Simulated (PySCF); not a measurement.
**CH₅BCl₂OSi: runs on many settings**

Aim: see how CH₅BCl₂OSi (`CO[SiH2]B(Cl)Cl`) answers to the choice of functional, basis, grid and SCF options, and what happens with inputs that are wrong on purpose.

Programs: PySCF 2.14.0, with density-fitted response routines of our own. Each step states its level of theory. These are calculated values for one molecule in the gas phase, unless marked as measured. Atoms are numbered from 0 throughout.

## (1) Starting geometry

11 atoms, charge 0, multiplicity 1; geometry from: GFN2-xTB.

Bonds of the start (Å): C0–O1 1.40, O1–Si2 1.62, Si2–B3 1.98, B3–Cl4 1.72, B3–Cl5 1.71, C0–H6 1.09, C0–H7 1.09, C0–H8 1.09, Si2–H9 1.47, Si2–H10 1.47.

## (2) NMR shieldings: PBE0/pcSseg-1

The job: settings as JSON, then the geometry in Å.

```
{"job": {"kind": "nmr", "xc": "PBE0", "basis": "pcSseg-1"}, "charge": 0, "multiplicity": 1}
C      1.938348     0.372660    -0.369918
O      0.544746     0.289245    -0.431014
Si    -0.484166    -0.372397     0.633733
B     -2.261799    -0.054712    -0.177192
Cl    -3.665028    -0.621666     0.646179
Cl    -2.519339     0.764324    -1.658273
H      2.376846    -0.599962    -0.140897
H      2.299521     0.716080    -1.339517
H      2.241949     1.081990     0.402220
H     -0.316228     0.218444     1.974277
H     -0.149427    -1.791335     0.853604
```

With the program's defaults for keys left out, this is: GIAO PBE0/pcSseg-1 NMR shielding, non-relativistic, gas phase.

Run with:

```sh
> OMP_NUM_THREADS=1 python probes_run.py task.json out
```

This one command runs all jobs of the session in turn.

Output:

```text
coarse grid: 11232 points
cycle   1  E = -1350.3930293006  dE =  7.149e-01  |g| = 6.590e-01  |ddm| = 2.989e+00
cycle   2  E = -1350.2426493530  dE =  1.504e-01  |g| = 1.102e+00  |ddm| = 1.760e+00
cycle   3  E = -1350.4747479029  dE = -2.321e-01  |g| = 6.647e-02  |ddm| = 1.269e+00
cycle   4  E = -1350.4754220789  dE = -6.742e-04  |g| = 3.277e-02  |ddm| = 8.915e-02
cycle   5  E = -1350.4756479283  dE = -2.258e-04  |g| = 9.403e-03  |ddm| = 3.788e-02
cycle   6  E = -1350.4756709090  dE = -2.298e-05  |g| = 2.033e-03  |ddm| = 1.050e-02
cycle   7  E = -1350.4756720186  dE = -1.110e-06  |g| = 3.212e-04  |ddm| = 2.241e-03
final grid: 95904 points
cycle   8  E = -1350.5162600515  dE = -2.277e-05  |g| = 8.653e-03  |ddm| = 1.633e-02
cycle   9  E = -1350.5162492689  dE =  1.078e-05  |g| = 1.154e-02  |ddm| = 1.314e-02
cycle  10  E = -1350.5162726411  dE = -2.337e-05  |g| = 1.369e-03  |ddm| = 8.484e-03
cycle  11  E = -1350.5162729695  dE = -3.284e-07  |g| = 2.875e-04  |ddm| = 1.489e-03
cycle  12  E = -1350.5162729882  dE = -1.864e-08  |g| = 4.041e-05  |ddm| = 2.594e-04
cycle  13  E = -1350.5162729885  dE = -3.079e-10  |g| = 1.549e-05  |ddm| = 6.035e-05
converged SCF energy = -1350.5162729885

GIAO shielding tensors (ppm)
atom      isotropic    diamagn.    paramagn.     s11        s22        s33       span
  0 C      131.710     241.667    -109.957    104.526    105.181    185.424     80.898
  1 O      353.113     397.994     -44.881    312.313    371.579    375.448     63.135
  2 Si     392.873     879.851    -486.978    335.160    343.366    500.094    164.934
  3 B       26.747     196.401    -169.653    -37.727     21.518     96.451    134.178
  4 Cl     569.632    1147.004    -577.372    171.435    599.116    938.343    766.908
  5 Cl     556.053    1148.299    -592.246    162.918    580.524    924.717    761.799
  6 H       28.113      28.353      -0.240     24.100     25.652     34.588     10.488
  7 H       27.635      27.725      -0.090     22.920     25.656     34.329     11.409
  8 H       27.944      28.179      -0.235     23.939     25.355     34.537     10.598
  9 H       26.766      28.924      -2.158     23.404     25.872     31.024      7.619
 10 H       26.761      28.947      -2.185     23.446     25.837     31.002      7.556
```

It took 15 s on 1 thread of Arm Neoverse V2, shared host; peak memory 0.7 GiB.

Shifts follow as δ = σ(reference) − σ, with reference shieldings (ppm) from runs at the same level and on the same kind of geometry: 1H TMS 31.72, 13C TMS 186.9, 29Si TMS 349.2, 17O H2O 336.1, 11B BF3·OEt2 100.1, 35Cl HCl 950. The references are single molecules in the gas phase, so shifts against H2O, NH3, PH3, H3PO4 or CFCl3 are not on the usual liquid scales and can be off by tens of ppm. Atoms listed in one row are averaged.

```csv
atoms,environment,σ (ppm),δ (ppm),δ scaled to CDCl3
C0,methyl carbon bonded to O,131.7,55.2,52.0
"H9, H10","hydrogen on a silicon bonded to B, O",26.76,4.95,–
"H6, H7, H8",hydrogen on a methyl carbon bonded to O,27.90,3.82,3.71
O1,"oxygen bonded to C, Si",353.1,-17.0,–
Si2,"silicon bonded to B, O, 2 H",392.9,-43.7,–
B3,"boron bonded to 2 Cl, Si",26.7,73.3,–
"Cl4, Cl5",chlorine bonded to B,563,387,–
```

The scaled column applies a straight-line fit of computed shieldings to shifts measured in CDCl3, with any fitted terms for Cl, Br or S neighbours (root-mean-square error 0.16 ppm for H, 1.9 ppm for C).

Charges from the same density, by scheme (e):

```csv
atoms,Mulliken,IAO,Hirshfeld,ESP fit
C0,0.00,-0.20,-0.03,-0.21
O1,-0.64,-0.64,-0.23,-0.35
Si2,0.78,0.86,0.31,0.51
B3,0.04,-0.13,0.08,0.11
"Cl4, Cl5",-0.14,-0.01,-0.04,-0.09
```

Mayer bond orders: C0–O1 0.89, O1–Si2 0.99, Si2–B3 0.87, B3–Cl4 1.15, B3–Cl5 1.21.

The fields below are evaluated on a grid from the run's orbitals.

Frontier orbitals at PBE0/pcSseg-1, with the share of their density that lies nearest to each atom:

```csv
orbital,energy (eV),lies on
HOMO,-8.17,"O1 53 %; H9, H10 about 12 % each; H8 9 %"
LUMO,-2.08,"B3 58 %; Cl4, Cl5 about 13 % each"
```

ELF in a plane through or near 7 of the atoms.

Ten even steps from ' ' (0.00) to '@' (1.00):
```
                                                        
                                                        
                                ..::::::::..            
                              ::++**####**--..          
                ..            ++%%%%==**@@##==          
            ..%%@@%%          --%%**++--%%%%==          
            ##@@@@@@--  ++++    **##::--##--            
            **@@@@@@==::%%%%--  ::**%%%%++    ..::      
            ::%%@@%%==**++%%++..====..::--==**##**..    
              ::--==::%%--##++..@@%%==::%%++##@@%%--    
              ::**++====####::++**@@****##++++%%%%--    
              ::++**--  --..****..**----##::--%%**..    
                ::::    ..::    ....  ::##@@%%##==      
                        ..--====::    ..**%%##++::      
                          ......        ..--::..        
                                                        
                                                        
                                                        
                                                        
                                                        
```
The map spans 12.7 Å across and 9.5 Å up, centred on the molecule. Atoms in the plane (x, y in Å): C0 (-2.0, 0.3), O1 (-0.6, 0.5), Si2 (0.6, -0.6), B3 (2.2, 0.4), Cl4 (3.7, -0.4), Cl5 (2.3, 2.2), H7 (-2.5, 1.3).

log10 of the density (e/Å³) in the same plane.

Ten even steps from ' ' (-4.0) to '@' (2.1):
```
                                    ....                
                                ..::::::::..            
                            ..::--======----::..        
                          ..::--==++++++++==--::        
            ..::::::::....::--==++**##****==--::..      
          ..::--====--::------==**##@@%%**++==::..      
          ::--++++++============++**####**++==--::..    
        ..::==++****++++****++==++********======--::..  
        ..::==++**##****####**++++********++++++==--..  
        ..::--++**%%####%%##**++****%%##********++--::..
        ..::--++************####**********@@%%**++--::..
          ..--==++++++==++++%%@@**++++++**####**++--::..
          ..::--======--==++****++======++****++==--::  
            ..::--------==++++++++==--====++++==--::..  
              ........::--========--::::--------::..    
                    ....::--------::....::::::....      
                        ..::::::....                    
                          ......                        
                                                        
                                                        
```
The map spans 12.7 Å across and 9.5 Å up, centred on the molecule. Atoms in the plane (x, y in Å): C0 (-2.0, 0.3), O1 (-0.6, 0.5), Si2 (0.6, -0.6), B3 (2.2, 0.4), Cl4 (3.7, -0.4), Cl5 (2.3, 2.2), H7 (-2.5, 1.3).

On the surface of density 0.002 e/bohr³ the electrostatic potential runs from -1.14 V near O1 to 1.22 V near B3.

## (3) Excited states and response: PBE0/def2-SVPD

The job, as its differences from that of step 2:

```diff
@@ -1,2 +1,2 @@
-{"job": {"kind": "nmr", "xc": "PBE0", "basis": "pcSseg-1"}, "charge": 0, "multiplicity": 1}
+{"job": {"kind": "uv", "xc": "PBE0", "basis": "def2-SVPD", "nstates": 6, "ntriplets": 2}, "charge": 0, "multiplicity": 1}
 C      1.938348     0.372660    -0.369918
```

Method: TDDFT PBE0/def2-SVPD, vertical, gas phase, core orbitals frozen in the response.

Output:

```text
coarse grid: 11232 points
cycle   1  E = -1349.8945243072  dE =  6.679e-01  |g| = 6.164e-01  |ddm| = 4.449e+00
cycle   2  E = -1349.7467421360  dE =  1.478e-01  |g| = 1.059e+00  |ddm| = 1.691e+00
cycle   3  E = -1349.9704670969  dE = -2.237e-01  |g| = 6.014e-02  |ddm| = 1.044e+00
cycle   4  E = -1349.9710481071  dE = -5.810e-04  |g| = 2.972e-02  |ddm| = 1.403e-01
cycle   5  E = -1349.9712624156  dE = -2.143e-04  |g| = 9.877e-03  |ddm| = 5.887e-02
cycle   6  E = -1349.9712901121  dE = -2.770e-05  |g| = 1.449e-03  |ddm| = 1.687e-02
cycle   7  E = -1349.9712907403  dE = -6.282e-07  |g| = 3.022e-04  |ddm| = 3.201e-03
final grid: 95904 points
cycle   8  E = -1350.1217288470  dE = -1.613e-05  |g| = 7.514e-03  |ddm| = 5.588e-02
cycle   9  E = -1350.1217188804  dE =  9.967e-06  |g| = 1.060e-02  |ddm| = 1.772e-02
cycle  10  E = -1350.1217401344  dE = -2.125e-05  |g| = 1.127e-03  |ddm| = 9.863e-03
cycle  11  E = -1350.1217404302  dE = -2.959e-07  |g| = 1.206e-04  |ddm| = 1.393e-03
cycle  12  E = -1350.1217404337  dE = -3.441e-09  |g| = 3.758e-05  |ddm| = 2.359e-04
cycle  13  E = -1350.1217404340  dE = -3.101e-10  |g| = 1.391e-05  |ddm| = 9.128e-05
converged SCF energy = -1350.1217404340

Static polarisability (au): isotropic 84.077, principal 65.275 88.860 98.097

Singlet excitations
state   eV       nm        f      main configurations
  1   4.7278    262.2   0.00521   H-1->L 0.96
  2   4.9873    248.6   0.00839   H->L 0.99
  3   5.3655    231.1   0.00001   H-3->L 0.52, H-2->L 0.47
  4   5.7889    214.2   0.00037   H-2->L 0.50, H-3->L 0.47
  5   6.5303    189.9   0.09483   H-4->L 0.89
  6   6.7893    182.6   0.00454   H->L+1 0.95

Triplet excitations (Tamm-Dancoff, eV): 3.8937 4.7631
```

Wall time 18 s (1 thread of Arm Neoverse V2, shared host); peak memory 0.73 GiB.

Frontier orbitals and where they lie:

```csv
orbital,eV,atoms
HOMO−3,-9.26,"Cl4 48 %, Cl5 24 %, O1 12 %"
HOMO−2,-9.06,"O1 33 %, Cl5 31 %, C0 11 %"
HOMO−1,-8.35,"Si2 20 %, B3 20 %, Cl4 18 %"
HOMO,-8.21,"O1 49 %, Si2 14 %, C0 10 %"
LUMO,-2.17,"B3 46 %, Cl5 18 %, Cl4 18 %"
LUMO+1,0.01,"Si2 32 %, B3 12 %, Cl5 11 %"
LUMO+2,0.37,"B3 41 %, Cl4 24 %, Si2 13 %"
```

With each of the 6 states as a Gaussian band of 0.4 eV half-width at 1/e, the curve within the window shown has maxima at 253 nm (ε 500), 190 nm (ε 4,000) L/(mol cm). Beyond the last state computed it falls off for lack of states. The curve at chosen wavelengths:

nm, ε (L/mol/cm) and a bar:
```
      175        649 #####
      180       1865 ##############
      185       3343 #########################
      190       3961 ##############################
      195       3276 #########################
      200       1989 ###############
      205        931 #######
      210        356 ###
      215        126 #
      220         65 
      225         80 
      230        142 #
      235        235 ##
      240        341 ##
      245        433 ###
      250        489 ####
      255        497 ####
      260        462 ###
      265        397 ###
      270        318 ##
      275        239 ##
      280        170 #
      285        115 #
      290         74 
      295         45 
      300         27
```

Leading natural transition orbitals of singlet state 5: the hole lies on Cl4, Cl5 about 48 % each; the particle on B3 58 %; Cl4, Cl5 about 13 % each.

Leading natural transition orbitals of singlet state 1: the hole lies on Cl4, Cl5 about 23 % each; B3 22 %; Si2 15 %; the particle on B3 60 %; Cl4, Cl5 about 14 % each.

Further results of this job:

```csv
property,computed
dipole moment (D),1.47
polarisability (Å³),12.46
HOMO–LUMO gap (eV),6.04
−ε(HOMO) (eV),8.21
```

## (4) Spin-spin couplings: PW91/3-21G

The job, as its differences from that of step 3:

```diff
@@ -1,2 +1,2 @@
-{"job": {"kind": "uv", "xc": "PBE0", "basis": "def2-SVPD", "nstates": 6, "ntriplets": 2}, "charge": 0, "multiplicity": 1}
+{"job": {"kind": "j", "xc": "PW91", "basis": "3-21G", "scf": {"aux": "def2-qzvpp-jkfit", "conv": 1e-08}}, "charge": 0, "multiplicity": 1}
 C      1.938348     0.372660    -0.369918
```

Level: PW91/3-21G indirect spin-spin coupling, non-relativistic, gas phase.

Output:

```text
final grid: 95904 points
cycle   1  E = -1344.1697198392  dE = -7.534e-02  |g| = 7.411e-01  |ddm| = 3.386e+00
cycle   2  E = -1341.8167717905  dE =  2.353e+00  |g| = 2.679e+00  |ddm| = 5.094e+00
cycle   3  E = -1344.2531338933  dE = -2.436e+00  |g| = 2.797e-01  |ddm| = 4.919e+00
cycle   4  E = -1344.2775055210  dE = -2.437e-02  |g| = 1.207e-01  |ddm| = 7.882e-01
cycle   5  E = -1344.2805938429  dE = -3.088e-03  |g| = 5.994e-02  |ddm| = 2.400e-01
cycle   6  E = -1344.2816686137  dE = -1.075e-03  |g| = 1.699e-02  |ddm| = 1.118e-01
cycle   7  E = -1344.2817605193  dE = -9.191e-05  |g| = 1.915e-03  |ddm| = 3.232e-02
cycle   8  E = -1344.2817618095  dE = -1.290e-06  |g| = 6.875e-04  |ddm| = 4.578e-03
cycle   9  E = -1344.2817619294  dE = -1.198e-07  |g| = 1.198e-04  |ddm| = 9.013e-04
cycle  10  E = -1344.2817619346  dE = -5.290e-09  |g| = 2.374e-05  |ddm| = 2.915e-04
converged SCF energy = -1344.2817619346

Indirect spin-spin couplings (Hz)
  i      j    bonds     total        FC       PSO       DSO        SD
  0 C    1 O    1     15.308    16.265    -0.808    -0.149         -
  0 C    2 Si   2      1.705     1.320     0.391     0.056    -0.062
  0 C    3 B    3      3.990     3.983     0.054    -0.070     0.023
  0 C    6 H    1     99.098    97.763     0.468     0.867         -
  0 C    7 H    1    106.471   105.247     0.393     0.832         -
  0 C    8 H    1    100.480    99.176     0.447     0.857         -
  0 C    9 H    3      0.042     0.136     0.018    -0.112         -
  0 C   10 H    3      0.044     0.137     0.020    -0.112         -
  1 O    2 Si   1    -27.238   -22.423    -4.943     0.071     0.057
  1 O    3 B    2    -14.553   -14.258    -0.187    -0.040    -0.068
  1 O    6 H    2     -1.464    -1.060    -0.465     0.061         -
  1 O    7 H    2     -8.417    -7.853    -0.603     0.039         -
  1 O    8 H    2     -1.978    -1.541    -0.494     0.057         -
  1 O    9 H    2     -2.314    -2.521     0.069     0.138         -
  1 O   10 H    2     -2.484    -2.692     0.078     0.130         -
  2 Si   3 B    1    -87.848   -87.722     0.635    -0.192    -0.569
  2 Si   6 H    3     -1.292    -1.370     0.029     0.055    -0.006
  2 Si   7 H    3     -7.976    -7.996    -0.227     0.382    -0.135
  2 Si   8 H    3      0.062    -0.029    -0.006     0.123    -0.027
  2 Si   9 H    1   -108.164  -108.650     1.157    -0.425    -0.247
  2 Si  10 H    1   -109.103  -109.587     1.155    -0.425    -0.246
  3 B    6 H    4     -0.509    -0.373     0.089    -0.236     0.011
  3 B    7 H    4     -0.521    -0.411     0.084    -0.191    -0.003
  3 B    8 H    4     -0.482    -0.355     0.081    -0.212     0.004
  3 B    9 H    2      6.937     6.885     0.027    -0.028     0.053
  3 B   10 H    2      6.594     6.552     0.027    -0.038     0.053
  6 H    7 H    2    -10.389    -9.076     1.048    -2.361         -
  6 H    8 H    2    -10.018    -8.831     1.021    -2.208         -
  6 H    9 H    4      0.197     0.562     0.091    -0.456         -
  6 H   10 H    4      2.150     1.509    -0.317     0.957         -
  7 H    8 H    2    -10.528    -9.218     1.061    -2.371         -
  7 H    9 H    4     -1.134    -0.096     0.464    -1.502         -
  7 H   10 H    4     -1.163    -0.281     0.400    -1.282         -
  8 H    9 H    4      2.206     1.772    -0.228     0.663         -
  8 H   10 H    4      0.528     1.212     0.245    -0.928         -
  9 H   10 H    2     -2.667    -1.718     0.059    -1.008         -
```

Wall time 5.5 s (1 thread of Arm Neoverse V2, shared host).

This basis has no tight s functions, so the Fermi-contact terms are rough.

A choice of the couplings up to four bonds, sorted by the number of bonds, with means over like pairs; isotopes 11B, 13C, 1H, 17O, 29Si:

```csv
pair,bonds,J (Hz),Fermi contact (Hz),dihedral (°)
Si2–H9,1,-108.6,-109.1,–
C0–H6,1,102.0,100.7,–
Si2–B3,1,-87.8,-87.7,–
O1–Si2,1,-27.2,-22.4,–
C0–O1,1,15.3,16.3,–
O1–B3,2,-14.6,-14.3,–
H6–H7,2,-10.3,-9.0,–
B3–H9,2,6.8,6.7,–
O1–H6,2,-4.0,-3.5,–
H9–H10,2,-2.7,-1.7,–
O1–H9,2,-2.4,-2.6,–
C0–Si2,2,1.7,1.3,–
C0–B3,3,4.0,4.0,179
Si2–H6,3,-3.1,-3.1,–
```

Means hide unlike values in this fixed geometry: O1–H6 from -8.4 to -1.5 Hz; Si2–H6 from -8.0 to 0.1 Hz. They hold only if the pairs exchange fast.

The spin-dipole term was solved for some atoms only; pairs without it lack that part.

The response was solved for the nuclei of B, C, H, Si alone, so couplings that need other nuclei can be missing.

Quadrupole couplings from the field gradients of the same density:

```csv
atom,isotope,eQq/h (MHz),η
Cl5,35Cl,-34.2,0.90
Cl4,35Cl,-32.7,0.85
O1,17O,-9.881,0.37
B3,11B,2.350,0.86
```

Shifts (PBE0/pcSseg-1, scaled to CDCl3 for protons on carbon, raw for the others) and these couplings together give the proton spectrum at 300 MHz below. Couplings to quadrupolar nuclei are left out.

1H NMR δ 4.95 (s, 2H), 3.71 (s, 3H).

## (5) Shielding tensors: PBE0/SBKJC-VDZ

The job, as its differences from that of step 4:

```diff
@@ -1,2 +1,2 @@
-{"job": {"kind": "j", "xc": "PW91", "basis": "3-21G", "scf": {"aux": "def2-qzvpp-jkfit", "conv": 1e-08}}, "charge": 0, "multiplicity": 1}
+{"job": {"kind": "nmr", "xc": "PBE0", "basis": "SBKJC-VDZ", "pop": false, "scf": {"diis": false, "max_cycle": 53}}, "charge": 0, "multiplicity": 1}
 C      1.938348     0.372660    -0.369918
```

Level: GIAO PBE0/SBKJC-VDZ NMR shielding, non-relativistic, gas phase.

Output:

```text
final grid: 95904 points
cycle   1  E = -60.2472463737  dE = -2.254e+00  |g| = 1.787e+00  |ddm| = 5.968e+00
cycle   2  E = -60.0507911176  dE =  1.965e-01  |g| = 1.961e+00  |ddm| = 4.143e+00
cycle   3  E = -53.7985688995  dE =  6.252e+00  |g| = 3.714e+00  |ddm| = 4.318e+01
cycle   4  E = -28.6271530141  dE =  2.517e+01  |g| = 5.994e+00  |ddm| = 4.624e+01
cycle   5  E = 6.2037333622  dE =  3.483e+01  |g| = 4.787e+00  |ddm| = 7.253e+01
cycle   6  E = 36.1347631660  dE =  2.993e+01  |g| = 7.469e+00  |ddm| = 8.091e+01
cycle   7  E = 12.6544761990  dE = -2.348e+01  |g| = 4.855e+00  |ddm| = 6.144e+01
cycle   8  E = 31.8659155508  dE =  1.921e+01  |g| = 7.899e+00  |ddm| = 5.658e+01
cycle   9  E = 12.9486790471  dE = -1.892e+01  |g| = 4.751e+00  |ddm| = 5.757e+01
cycle  10  E = 31.5597613378  dE =  1.861e+01  |g| = 7.848e+00  |ddm| = 5.773e+01
[... 33 cycles left out ...]
cycle  44  E = 31.5432822410  dE =  1.858e+01  |g| = 7.846e+00  |ddm| = 5.785e+01
cycle  45  E = 12.9602921289  dE = -1.858e+01  |g| = 4.746e+00  |ddm| = 5.785e+01
cycle  46  E = 31.5432822410  dE =  1.858e+01  |g| = 7.846e+00  |ddm| = 5.785e+01
cycle  47  E = 12.9602921289  dE = -1.858e+01  |g| = 4.746e+00  |ddm| = 5.785e+01
cycle  48  E = 31.5432822410  dE =  1.858e+01  |g| = 7.846e+00  |ddm| = 5.785e+01
cycle  49  E = 12.9602921289  dE = -1.858e+01  |g| = 4.746e+00  |ddm| = 5.785e+01
cycle  50  E = 31.5432822410  dE =  1.858e+01  |g| = 7.846e+00  |ddm| = 5.785e+01
cycle  51  E = 12.9602921289  dE = -1.858e+01  |g| = 4.746e+00  |ddm| = 5.785e+01
cycle  52  E = 31.5432822410  dE =  1.858e+01  |g| = 7.846e+00  |ddm| = 5.785e+01
cycle  53  E = 12.9602921289  dE = -1.858e+01  |g| = 4.746e+00  |ddm| = 5.785e+01
SCF not converged, last energy = 12.9602921289
```

It took 5.6 s on 1 thread of Arm Neoverse V2, shared host.

**What went wrong.** The SCF swings between two densities 18.58 Eh apart: plain iteration without DIIS overshoots. The remedy is to turn DIIS on. Numbers printed on the way are no properties of the molecule.

(Part 1 of 2 ends here.)
